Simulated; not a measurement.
# NaScCdC6N6: one candidate of a structure search, part 2 of 3

Where does this trial cell of NaScCdC6N6 go when cell and atoms are let free?

DFT PBE, scalar-relativistic, plane waves, PAW. Earlier steps stand in the parts before.

## 3. A loose first relaxation

Input file input.yaml:

```yaml
crystal:
  lattice:
    - [0.0, 5.2895, 5.2895]
    - [5.2895, 0.0, 5.2895]
    - [5.2895, 5.2895, 0.0]
  atoms:
    - { symbol: Na, position: [0.75, 0.75, 0.75] }
    - { symbol: Sc, position: [0.0, 0.0, 0.0] }
    - { symbol: Cd, position: [0.5, 0.5, 0.5] }
    - { symbol: C, position: [0.80886662, 0.19113338, 0.19113338] }
    - { symbol: C, position: [0.19113338, 0.19113338, 0.80886662] }
    - { symbol: C, position: [0.80886662, 0.19113338, 0.80886662] }
    - { symbol: C, position: [0.19113338, 0.80886662, 0.80886662] }
    - { symbol: C, position: [0.80886662, 0.80886662, 0.19113338] }
    - { symbol: C, position: [0.19113338, 0.80886662, 0.19113338] }
    - { symbol: "N", position: [0.69827016, 0.30172984, 0.30172984] }
    - { symbol: "N", position: [0.30172984, 0.30172984, 0.69827016] }
    - { symbol: "N", position: [0.69827016, 0.30172984, 0.69827016] }
    - { symbol: "N", position: [0.30172984, 0.69827016, 0.69827016] }
    - { symbol: "N", position: [0.69827016, 0.69827016, 0.30172984] }
    - { symbol: "N", position: [0.30172984, 0.69827016, 0.30172984] }
basis:
  ecutwfc: 420
kpoints:
  mp_grid: { grid: [4, 4, 4] }
hamiltonian:
  xc: pbe
scf:
  occupations: { method: gaussian, width: 0.1 }
  lower_state_search: "off"
output:
  forces: true
  stress: true
  eigenvalues: true
relax:
  adjacent_minimum: "off"
  f_tol: 0.04
  max_steps: 70
  cell: { stress_tol: 0.4 }
```

Run with:

```
$ dft run input.yaml --threads 1 --pin off --max-ram 2560MiB --backend cpu --events-out ev --progress --plain --runs-dir out
```

Log:

```text
Warning: RAYON_NUM_THREADS=1 ignored (pool sized by the plan → 1); use --threads N
Engine: dft, x86_64-unknown-linux-gnu
Pseudopotentials: kind: paw
Pseudopotential: Na, paw, valence charge 9, recommended cutoff 420 eV (normal), Na.paw
Pseudopotential: Sc, paw, valence charge 11, recommended cutoff 420 eV (normal), Sc.paw
Pseudopotential: Cd, paw, valence charge 20, recommended cutoff 420 eV (normal), Cd.paw
Pseudopotential: C, paw, valence charge 4, recommended cutoff 420 eV (normal), C.paw
Pseudopotential: N, paw, valence charge 5, recommended cutoff 420 eV (normal), N.paw
Functional definition: PBE
  parameter kappa = 0.804
  parameter beta = 0.06672455060314922
  exchange = pbe_x(kappa = kappa, mu = beta*pi^2/3)
  correlation = pbe_c(beta = beta)
Crystal: 15 atoms, lattice volume = 295.988 Å³
Basis set: ecut = 420 eV, 5817 PW (Γ), exchange–correlation on 108×108×108 points (8 copies of the dense FFT grid, shifted against one another)
Bands: 62, of which v1, the nominal top of the filled ones, is band 47 counted from 1 (46 counted from 0)
Symmetry: 24 space group operations
Space group: F-43m (ITA 216), of the structure as read, at distance tolerance 6.7e-5 Å
k-points: 8 of 64 (time reversal used)
Non-local potential: Na, projectors of the file, l = 0: 3, l = 1: 2, l = 2: 1
Non-local potential: Sc, projectors of the file, l = 0: 3, l = 1: 2, l = 2: 3, l = 3: 1
Non-local potential: Cd, projectors of the file, l = 0: 3, l = 1: 2, l = 2: 2, l = 3: 1
Non-local potential: C, projectors of the file, l = 0: 2, l = 1: 2, l = 2: 1
Non-local potential: N, projectors of the file, l = 0: 2, l = 1: 2, l = 2: 1
PAW form: soft (Blöchl's): semilocal exchange-correlation on the pseudo side does not see the compensation charge
PAW one-centre angular grid: Na, 110 points (default); XC on 64 Gauss nodes
PAW one-centre angular grid: Sc, 590 points (default); XC on 64 Gauss nodes
PAW one-centre angular grid: Cd, 590 points (default); XC on 64 Gauss nodes
PAW one-centre angular grid: C, 110 points (default); XC on 64 Gauss nodes
PAW one-centre angular grid: N, 110 points (default); XC on 64 Gauss nodes
Initial density: superposition of atomic densities (neutral atoms: chi_scale 0, normalization atom), corrected by the library's trained network
Initial wavefunctions: pseudopotential atomic-orbital guess
Functional: x = pbe(κ = 0.804, μ = 0.2195149727645171), c = pbe(β = 0.06672455060314922)
SCF iter   1: F=—  HF=-15679.123237 eV  |F-HF|=—  |Δ(HF+E_count)|=         —  Δρ=7.00e-3  dr2=1.63e-1  ethr=1.77e-3  ⟨swp⟩=6.4  Hψ=2021  notcnv=0  defer=6
preconditioner: auto → Resta (q_TF=auto, 2.254 Å⁻¹)  ε∞=3.5  [insulator: Δε(μ)=2.761 eV  Ē_g=11.388 eV  σ=0.100 eV  W_gap=1.00  n_scr=58 (ndim 8)  ℏωp=18.1 eV  f_vac=0.339  D(μ)=0.00/eV (n_scr^D=0)  ε∞_Penn≈3.5  vacuum switching on, ρ_ref=9.4e-3 e/Å³]
SCF iter   2: F=—  HF=-15679.093208 eV  |F-HF|=—  |Δ(HF+E_count)|=   3.00e-2  Δρ=3.35e-3  dr2=2.23e-2  ethr=1.73e-4  ⟨swp⟩=2.0  Hψ=810  notcnv=0  defer=42
SCF iter   3: F=—  HF=-15679.089707 eV  |F-HF|=—  |Δ(HF+E_count)|=   3.50e-3  Δρ=1.26e-3  dr2=8.82e-3  ethr=2.37e-5  ⟨swp⟩=2.0  Hψ=688  notcnv=0  defer=42
SCF iter   4: F=—  HF=-15679.088798 eV  |F-HF|=—  |Δ(HF+E_count)|=   9.09e-4  Δρ=6.88e-4  dr2=1.71e-3  ethr=9.38e-6  ⟨swp⟩=2.0  Hψ=582  notcnv=0  defer=42
SCF iter   5: F=—  HF=-15679.088743 eV  |F-HF|=—  |Δ(HF+E_count)|=   5.55e-5  Δρ=1.57e-4  dr2=1.16e-4  ethr=1.82e-6  ⟨swp⟩=2.0  Hψ=672  notcnv=0  defer=42
SCF iter   6: F=—  HF=-15679.088839 eV  |F-HF|=—  |Δ(HF+E_count)|=   9.60e-5  Δρ=5.03e-5  dr2=1.03e-5  ethr=1.23e-7  ⟨swp⟩=2.0  Hψ=623  notcnv=0  defer=42
SCF iter   7: F=—  HF=-15679.088726 eV  |F-HF|=—  |Δ(HF+E_count)|=   1.13e-4  Δρ=1.28e-5  dr2=4.66e-7  ethr=1.10e-8  ⟨swp⟩=2.0  Hψ=626  notcnv=0  defer=42
SCF iter   8: F=-15679.088726 eV  HF=-15679.088726 eV  |F-HF|=1.45e-8  |Δ(HF+E_count)|=   2.33e-7  Δρ=3.35e-6  dr2=3.32e-8  ethr=1.06e-10  ⟨swp⟩=11.6  Hψ=2375  notcnv=0
SCF 1 converged in 8 iterations: F = -15679.088726 eV  dr2 = 3.32e-8
relax step   1: F+E_penalty+E_count = -15679.08872600 eV  Δ(F+E_penalty+E_count) = +0.000e0 eV  max|allowed force component| = 4.141e0 eV/Å  Δτ_max = 0.0000 Å  P = +16.161 GPa  Ω = 295.988 Å³  (8 SCF iters, dr2 threshold 1.00e-7 eV, accepted)
Crystal: 15 atoms, lattice volume = 341.421 Å³
Basis set: ecut = 420 eV, 6615 PW (Γ), exchange–correlation on 108×108×108 points (8 copies of the dense FFT grid, shifted against one another)
Initial density: handed on by an earlier stage of this run
Initial wavefunctions: those handed on with the density
iter 1 solved again at ethr=2.52e-3 eV; its pass at ethr=3.10e-3 eV (dr2=2.37e0 eV) is discarded
SCF iter   1: F=—  HF=-15683.460205 eV  |F-HF|=—  |Δ(HF+E_count)|=         —  Δρ=1.80e-2  dr2=2.37e0  ethr=2.52e-3  ⟨swp⟩=1.0  Hψ=2676  notcnv=0
preconditioner: auto → Resta (q_TF=auto, 2.201 Å⁻¹)  ε∞=3.3  [insulator: Δε(μ)=3.550 eV  Ē_g=11.180 eV  σ=0.100 eV  W_gap=1.00  n_scr=58 (ndim 8)  ℏωp=16.8 eV  f_vac=0.397  D(μ)=0.00/eV (n_scr^D=0)  ε∞_Penn≈3.3  vacuum switching on, ρ_ref=9.1e-3 e/Å³]
SCF iter   2: F=—  HF=-15682.968105 eV  |F-HF|=—  |Δ(HF+E_count)|=   4.92e-1  Δρ=1.13e-2  dr2=5.52e-1  ethr=2.52e-3  ⟨swp⟩=3.1  Hψ=982  notcnv=0  defer=9
SCF iter   3: F=—  HF=-15682.858838 eV  |F-HF|=—  |Δ(HF+E_count)|=   1.09e-1  Δρ=4.59e-3  dr2=1.31e-1  ethr=5.87e-4  ⟨swp⟩=2.0  Hψ=846  notcnv=0  defer=83
SCF iter   4: F=—  HF=-15682.828298 eV  |F-HF|=—  |Δ(HF+E_count)|=   3.05e-2  Δρ=1.65e-3  dr2=2.00e-2  ethr=1.39e-4  ⟨swp⟩=2.0  Hψ=505  notcnv=0  defer=83
SCF iter   5: F=—  HF=-15682.823323 eV  |F-HF|=—  |Δ(HF+E_count)|=   4.97e-3  Δρ=4.03e-4  dr2=8.71e-4  ethr=2.13e-5  ⟨swp⟩=2.0  Hψ=666  notcnv=0  defer=88
SCF iter   6: F=—  HF=-15682.823068 eV  |F-HF|=—  |Δ(HF+E_count)|=   2.55e-4  Δρ=1.13e-4  dr2=6.94e-5  ethr=9.26e-7  ⟨swp⟩=2.0  Hψ=690  notcnv=0  defer=88
SCF iter   7: F=—  HF=-15682.823068 eV  |F-HF|=—  |Δ(HF+E_count)|=   3.80e-7  Δρ=2.71e-5  dr2=4.29e-6  ethr=7.39e-8  ⟨swp⟩=2.0  Hψ=640  notcnv=0  defer=88
SCF iter   8: F=-15682.823068 eV  HF=-15682.823068 eV  |F-HF|=6.03e-8  |Δ(HF+E_count)|=   3.16e-7  Δρ=9.18e-6  dr2=2.13e-7  ethr=1.60e-9  ⟨swp⟩=15.4  Hψ=2793  notcnv=0
SCF 2 converged in 8 iterations: F = -15682.823068 eV  dr2 = 2.13e-7
relax step   2: F+E_penalty+E_count = -15682.82306812 eV  Δ(F+E_penalty+E_count) = -3.734e0 eV  max|allowed force component| = 3.056e-1 eV/Å  Δτ_max = 0.0516 Å  P = +6.276 GPa  Ω = 341.421 Å³  energy of the carried Pulay correction = -7.955e-2 eV  (8 SCF iters, dr2 threshold 1.50e-6 eV, accepted)
Crystal: 15 atoms, lattice volume = 370.164 Å³
Basis set: ecut = 420 eV, 7239 PW (Γ), exchange–correlation on 108×108×108 points (8 copies of the dense FFT grid, shifted against one another)
iter 1 solved again at ethr=5.74e-4 eV; its pass at ethr=3.10e-3 eV (dr2=5.39e-1 eV) is discarded
SCF iter   1: F=—  HF=-15683.643296 eV  |F-HF|=—  |Δ(HF+E_count)|=         —  Δρ=9.18e-3  dr2=5.66e-1  ethr=5.74e-4  ⟨swp⟩=2.0  Hψ=2319  notcnv=0
preconditioner: auto → Resta (q_TF=auto, 2.171 Å⁻¹)  ε∞=3.2  [insulator: Δε(μ)=3.735 eV  Ē_g=10.952 eV  σ=0.100 eV  W_gap=1.00  n_scr=58 (ndim 8)  ℏωp=16.1 eV  f_vac=0.402  D(μ)=0.00/eV (n_scr^D=0)  ε∞_Penn≈3.2  vacuum switching on, ρ_ref=8.7e-3 e/Å³]
SCF iter   2: F=—  HF=-15683.501441 eV  |F-HF|=—  |Δ(HF+E_count)|=   1.42e-1  Δρ=5.30e-3  dr2=1.36e-1  ethr=5.74e-4  ⟨swp⟩=3.1  Hψ=1089  notcnv=0  defer=13
SCF iter   3: F=—  HF=-15683.473104 eV  |F-HF|=—  |Δ(HF+E_count)|=   2.83e-2  Δρ=3.07e-3  dr2=5.41e-2  ethr=1.45e-4  ⟨swp⟩=2.0  Hψ=777  notcnv=0  defer=22
SCF iter   4: F=—  HF=-15683.461169 eV  |F-HF|=—  |Δ(HF+E_count)|=   1.19e-2  Δρ=7.28e-4  dr2=2.94e-3  ethr=5.75e-5  ⟨swp⟩=2.1  Hψ=600  notcnv=0  defer=23
SCF iter   5: F=—  HF=-15683.460569 eV  |F-HF|=—  |Δ(HF+E_count)|=   6.00e-4  Δρ=1.93e-4  dr2=1.18e-4  ethr=3.13e-6  ⟨swp⟩=2.0  Hψ=744  notcnv=0  defer=23
SCF iter   6: F=—  HF=-15683.460396 eV  |F-HF|=—  |Δ(HF+E_count)|=   1.73e-4  Δρ=8.02e-5  dr2=1.87e-5  ethr=1.26e-7  ⟨swp⟩=2.0  Hψ=838  notcnv=0  defer=45
SCF iter   7: F=-15683.460396 eV  HF=-15683.460396 eV  |F-HF|=2.05e-7  |Δ(HF+E_count)|=   1.94e-7  Δρ=1.25e-5  dr2=5.49e-7  ethr=1.60e-9  ⟨swp⟩=12.6  Hψ=2823  notcnv=0
SCF 3 converged in 7 iterations: F = -15683.460396 eV  dr2 = 5.49e-7
relax step   3: F+E_penalty+E_count = -15683.46039601 eV  Δ(F+E_penalty+E_count) = -6.373e-1 eV  max|allowed force component| = 2.765e-1 eV/Å  Δτ_max = 0.0178 Å  P = +1.234 GPa  Ω = 370.164 Å³  energy of the carried Pulay correction = -1.243e-1 eV  (7 SCF iters, dr2 threshold 1.50e-6 eV, accepted)
[... 12 lines left out ...]
relax step   4: F+E_penalty+E_count = -15683.49337739 eV  Δ(F+E_penalty+E_count) = -3.298e-2 eV  max|allowed force component| = 5.532e-2 eV/Å  Δτ_max = 0.0073 Å  P = +0.192 GPa  Ω = 379.312 Å³  energy of the carried Pulay correction = -1.378e-1 eV  (6 SCF iters, dr2 threshold 1.50e-6 eV, accepted)
[... 10 lines left out ...]
relax step   5: F+E_penalty+E_count = -15683.49231850 eV  Δ(F+E_penalty+E_count) = +1.059e-3 eV  max|allowed force component| = 1.709e-2 eV/Å  Δτ_max = 0.0006 Å  P = -0.014 GPa  Ω = 380.474 Å³  energy of the carried Pulay correction = -1.395e-1 eV  (6 SCF iters, dr2 threshold 1.91e-7 eV, accepted)
[... 12 lines left out ...]
relax step   6: F+E_penalty+E_count = -15683.94787923 eV  Δ(F+E_penalty+E_count) = -4.556e-1 eV  max|allowed force component| = 4.216e-2 eV/Å  Δτ_max = 0.0000 Å  P = +1.363 GPa  Ω = 380.474 Å³  stress off target by 1.36e0 GPa  SCF on the basis re-selected at this cell (its energy is not comparable with the rows above)  (7 SCF iters)
[... 13 lines left out ...]
relax step   7: F+E_penalty+E_count = -15683.98845883 eV  Δ(F+E_penalty+E_count) = -4.058e-2 eV  max|allowed force component| = 3.892e-2 eV/Å  Δτ_max = 0.0060 Å  P = +0.353 GPa  Ω = 391.461 Å³  energy of the carried Pulay correction = -1.778e-2 eV  (7 SCF iters, dr2 threshold 1.50e-6 eV, accepted)
iter 1 solved again at ethr=1.52e-7 eV; its pass at ethr=3.10e-3 eV (dr2=1.43e-4 eV) is discarded
SCF iter   1: F=—  HF=-15684.003314 eV  |F-HF|=—  |Δ(HF+E_count)|=         —  Δρ=1.59e-4  dr2=9.44e-6  ethr=1.52e-7  ⟨swp⟩=4.0  Hψ=3396  notcnv=0
preconditioner: auto → Resta (q_TF=auto, 2.151 Å⁻¹)  ε∞=3.1  [insulator: Δε(μ)=3.710 eV  Ē_g=10.806 eV  σ=0.100 eV  W_gap=1.00  n_scr=58 (ndim 8)  ℏωp=15.7 eV  f_vac=0.402  D(μ)=0.00/eV (n_scr^D=0)  ε∞_Penn≈3.1  vacuum switching on, ρ_ref=8.5e-3 e/Å³]
SCF iter   2: F=—  HF=-15684.005427 eV  |F-HF|=—  |Δ(HF+E_count)|=   2.11e-3  Δρ=7.96e-5  dr2=2.47e-6  ethr=1.00e-8  ⟨swp⟩=2.4  Hψ=811  notcnv=0
SCF iter   3: F=—  HF=-15684.006582 eV  |F-HF|=—  |Δ(HF+E_count)|=   1.15e-3  Δρ=2.37e-5  dr2=1.88e-6  ethr=2.62e-9  ⟨swp⟩=2.2  Hψ=842  notcnv=0
SCF iter   4: F=—  HF=-15684.006635 eV  |F-HF|=—  |Δ(HF+E_count)|=   5.29e-5  Δρ=7.25e-6  dr2=9.62e-8  ethr=2.00e-9  ⟨swp⟩=2.0  Hψ=798  notcnv=0
SCF iter   5: F=-15684.006639 eV  HF=-15684.006639 eV  |F-HF|=2.20e-7  |Δ(HF+E_count)|=   4.28e-6  Δρ=1.63e-6  dr2=3.40e-9  ethr=1.02e-11  ⟨swp⟩=5.2  Hψ=2249  notcnv=0
SCF 8 converged in 5 iterations: F = -15684.006639 eV  dr2 = 3.40e-9
relax step   8: F+E_penalty+E_count = -15684.00663925 eV  Δ(F+E_penalty+E_count) = -1.818e-2 eV  max|allowed force component| = 3.772e-2 eV/Å  Δτ_max = 0.0000 Å  P = +0.358 GPa  Ω = 391.461 Å³  stress off target by 3.58e-1 GPa  SCF on the basis re-selected at this cell (its energy is not comparable with the rows above)  (5 SCF iters)
basis re-selected at this cell: Δ(F+E_penalty+E_count) = -1.818e-2 eV, ΔP = +0.005 GPa vs the last step (what re-selecting the basis moved, of the pressure what is left beyond the Pulay correction that the steps carried, after the strain that the cell walked since its last selection, with what the two solves' SCF thresholds leave and, on support functions, any second-order correction that the steps lacked; it is no measure of the basis error at this ecutwfc). This SCF's stress stands 3.58e-1 GPa from its target on what of the cell is left free (relax.cell.stress_tol is 4.00e-1 GPa) and its largest allowed force component is 3.77e-2 eV/Å (relax.f_tol is 4.00e-2 eV/Å): within both
SCF converged after 5 iterations
Free energy (F): -15684.006639 eV
Harris-Foulkes:  -15684.006639 eV  (|F-HF|=2.20e-7)
Internal energy: -15684.006639 eV  (E = F + TS)
E sigma→0 (E₀):  -15684.006639 eV
Fermi energy:    -0.159045 eV
--- Per-component energies (eV) ---
  E_band       = -1566.166865
  E_kinetic    = 2163.281203
  E_local      = -12999.206968  (includes V_loc(G=0)·N_el)
  E_nonlocal   = 684.544417
  E_hartree    = 5311.676151
  E_xc         = -948.456242
  E_vxc        = -1186.843609  (∫ρ·V_xc dr)
  E_paw        = -6661.353988  (= ΣΔE_a)
  E_vpaw       = -851.294763  (= ΣTr[D̂ρ^β])
  E_aug_tail   = 0.000606  (compensation charges beyond the density's cutoff)
  E_ewald      = -3234.491818
  E_smearing   = -0.000000  (= −TS)
  E_closure    = -0.000000  (closes the sum)
  Σ components = -15684.006639   (vs F -15684.006639, Δ=0.00e0)
--- Forces (eV/Å), atoms counted from 1 ---
  atom   1  Na     0.00000000    -0.00000000    -0.00000000
  atom   2  Sc     0.00000000    -0.00000000     0.00000000
  atom   3  Cd     0.00000000    -0.00000000     0.00000000
  atom   4  C     -0.03771887     0.00000000    -0.00000000
  atom   5  C     -0.00000000     0.00000000    -0.03771887
  atom   6  C      0.00000000     0.03771887    -0.00000000
  atom   7  C      0.03771887    -0.00000000     0.00000000
  atom   8  C      0.00000000     0.00000000     0.03771887
  atom   9  C     -0.00000000    -0.03771887     0.00000000
  atom  10  N      0.01533201    -0.00000000     0.00000000
  atom  11  N      0.00000000    -0.00000000     0.01533201
  atom  12  N     -0.00000000    -0.01533201     0.00000000
  atom  13  N     -0.01533201     0.00000000    -0.00000000
  atom  14  N     -0.00000000     0.00000000    -0.01533201
  atom  15  N      0.00000000     0.01533201    -0.00000000
  max |Σ_I F_I| component: 1.21e-17 eV/Å
--- Stress (GPa, compression-positive) ---
        0.357846       0.000000      -0.000000
        0.000000       0.357846      -0.000000
       -0.000000      -0.000000       0.357846
  P = ⅓ Tr σ = 0.3578 GPa (3.578 kbar)
--- Band table (eV; the first three rows and the last of 8) ---
  k-point 0: bands = ["-100.7242", "-61.8229", "-61.8229", "-61.8229", "-53.9399", "-49.3479", "-27.9409", "-27.9409", "-27.9409", "-25.8352", "-25.8352", "-25.8352", "-17.2541", "-17.1604", "-17.1604", "-17.1604", "-17.1415", "-17.1415", "-7.8472", "-7.8472", "-7.4386", "-6.8184", "-6.8184", "-6.8184", "-6.0168", "-6.0168", "-6.0168", "-5.0011", "-4.6692", "-4.6692", "-3.7092", "-3.7092", "-3.7092", "-3.3649", "-3.3649", "-3.3649", "-3.2310", "-3.2310", "-3.2310", "-2.9727", "-2.9727", "-2.9727", "-2.9164", "-2.9164", "-2.9164", "-2.3357", "-2.3357", "1.6951", "1.6951", "1.6951", "2.3618", "4.3397", "4.3397", "4.3397", "5.1293", "5.1293", "5.2202", "5.2202", "5.2202", "5.3497", "5.3497", "5.3497"]
  k-point 1: bands = ["-100.7242", "-61.8229", "-61.8229", "-61.8229", "-53.9399", "-49.3479", "-27.9409", "-27.9409", "-27.9409", "-25.8352", "-25.8352", "-25.8352", "-17.2438", "-17.1711", "-17.1581", "-17.1581", "-17.1437", "-17.1437", "-7.8485", "-7.8485", "-7.3345", "-6.8178", "-6.8173", "-6.8173", "-6.3271", "-6.0078", "-6.0078", "-4.6732", "-4.6342", "-4.6342", "-3.7575", "-3.6829", "-3.6829", "-3.4276", "-3.3366", "-3.3366", "-3.2928", "-3.2928", "-3.2069", "-3.2069", "-3.1967", "-2.9962", "-2.9554", "-2.8954", "-2.8954", "-2.1540", "-2.1540", "1.7071", "1.7407", "1.7407", "2.4958", "4.2868", "4.4317", "4.4317", "5.0434", "5.0434", "5.1185", "5.1185", "5.2681", "5.3357", "5.4604", "5.4604"]
  k-point 2: bands = ["-100.7242", "-61.8229", "-61.8229", "-61.8229", "-53.9399", "-49.3479", "-27.9409", "-27.9409", "-27.9409", "-25.8352", "-25.8352", "-25.8352", "-17.2290", "-17.1864", "-17.1548", "-17.1548", "-17.1471", "-17.1471", "-7.8498", "-7.8498", "-7.1687", "-6.8168", "-6.8163", "-6.8163", "-6.6342", "-5.9990", "-5.9990", "-4.5902", "-4.5902", "-4.3388", "-3.8651", "-3.6710", "-3.6710", "-3.5116", "-3.4206", "-3.4206", "-3.3812", "-3.3812", "-3.1447", "-3.1226", "-3.1226", "-3.0119", "-3.0110", "-3.0068", "-3.0068", "-2.0143", "-2.0143", "1.7194", "1.7875", "1.7875", "2.6478", "4.2472", "4.5337", "4.5337", "4.9566", "4.9566", "5.1186", "5.1273", "5.1273", "5.4042", "5.4794", "5.4794"]
  k-point 7: bands = ["-100.7242", "-61.8229", "-61.8229", "-61.8229", "-53.9399", "-49.3479", "-27.9409", "-27.9409", "-27.9409", "-25.8352", "-25.8352", "-25.8352", "-17.2251", "-17.1787", "-17.1609", "-17.1609", "-17.1487", "-17.1449", "-7.9044", "-7.8490", "-7.1665", "-6.8169", "-6.8166", "-6.8149", "-6.3360", "-5.9741", "-5.9722", "-5.3780", "-4.6200", "-3.8944", "-3.7876", "-3.7572", "-3.7369", "-3.5684", "-3.4687", "-3.4250", "-3.3405", "-3.2663", "-3.2097", "-3.1673", "-3.1301", "-3.1183", "-3.0058", "-2.5786", "-2.5775", "-2.4824", "-2.1046", "1.7677", "1.7853", "1.8898", "2.7548", "4.4154", "4.4953", "4.5066", "4.7201", "4.7770", "4.9160", "5.0518", "5.1479", "5.3430", "5.3832", "5.5438"]
--- Relaxed structure (6 steps of the walk, 6 accepted, 2 SCFs on fresh bases) ---
  F+E_penalty+E_count = -15684.00663925 eV   max|allowed force component| = 3.772e-2 eV/Å   (the final SCF, on the basis selected at the relaxed cell)
  cell:  # Å, volume = 391.4605 Å³
    - [1.0127051915379989e-33, 5.806119690825249, 5.806119690825249]
    - [5.806119690825248, -1.3117398377185587e-32, 5.806119690825249]
    - [5.806119690825248, 5.806119690825249, -7.12396702349215e-33]
  atoms:
    - { symbol: Na, position: [0.75, 0.75, 0.75] }
    - { symbol: Sc, position: [-1.588537070944839e-19, 1.0624409227179633e-19, -2.8354532664174914e-20] }
    - { symbol: Cd, position: [0.5, 0.5, 0.5] }
    - { symbol: C, position: [0.8012647010623705, 0.19873529893762953, 0.19873529893762953] }
    - { symbol: C, position: [0.19873529893762953, 0.19873529893762953, 0.8012647010623705] }
    - { symbol: C, position: [0.8012647010623706, 0.19873529893762942, 0.8012647010623706] }
    - { symbol: C, position: [0.19873529893762942, 0.8012647010623706, 0.8012647010623706] }
    - { symbol: C, position: [0.8012647010623706, 0.8012647010623706, 0.19873529893762942] }
    - { symbol: C, position: [0.19873529893762953, 0.8012647010623705, 0.19873529893762953] }
    - { symbol: N, position: [0.7008029381001035, 0.2991970618998965, 0.2991970618998965] }
    - { symbol: N, position: [0.29919706189989653, 0.29919706189989653, 0.7008029381001035] }
    - { symbol: N, position: [0.7008029381001036, 0.29919706189989637, 0.7008029381001037] }
    - { symbol: N, position: [0.2991970618998965, 0.7008029381001035, 0.7008029381001035] }
    - { symbol: N, position: [0.7008029381001036, 0.7008029381001036, 0.29919706189989637] }
    - { symbol: N, position: [0.29919706189989653, 0.7008029381001035, 0.2991970618998965] }
```

Run time: 3.9 min. Hardware: 1 thread of Intel Xeon at 2.50GHz (Skylake/Cascade Lake), shared host; peak memory 0.7 GiB.

Relaxation path:

| step | energy from step 1 (eV/cell) | largest force component (eV/Å) | pressure (GPa) | volume (Å³) |
| --- | --- | --- | --- | --- |
| 1 | 0.0000 | 4.1411 | 16.16 | 295.99 |
| 2 | -3.7343 | 0.3056 | 6.28 | 341.42 |
| 3 | -4.3717 | 0.2765 | 1.23 | 370.16 |
| 4 | -4.4047 | 0.0553 | 0.19 | 379.31 |
| 5 | -4.4036 | 0.0171 | -0.01 | 380.47 |
| 6 | -4.8592 | 0.0422 | 1.36 | 380.47 |
| 7 | -4.8997 | 0.0389 | 0.35 | 391.46 |
| 8 | -4.9179 | 0.0377 | 0.36 | 391.46 |

Step 1 is the start. Steps 6, 8 each repeat the geometry before them on a plane-wave basis chosen anew, so the energy can jump there without any move.

|  | before | after | change |
| --- | --- | --- | --- |
| a (Å) | 7.480 | 8.211 | +9.8 % |
| b (Å) | 7.480 | 8.211 | +9.8 % |
| c (Å) | 7.480 | 8.211 | +9.8 % |
| volume (Å³/atom) | 19.73 | 26.10 | +32.3 % |
| shortest distance (Å) | 1.170 | 1.167 | -0.3 % |
| space group (0.01 Å) | F-43m | F-43m | same |

The run keeps the 24 symmetry operations of the start, so it could not have lowered the symmetry.

(Continued in part 3 of 3.)
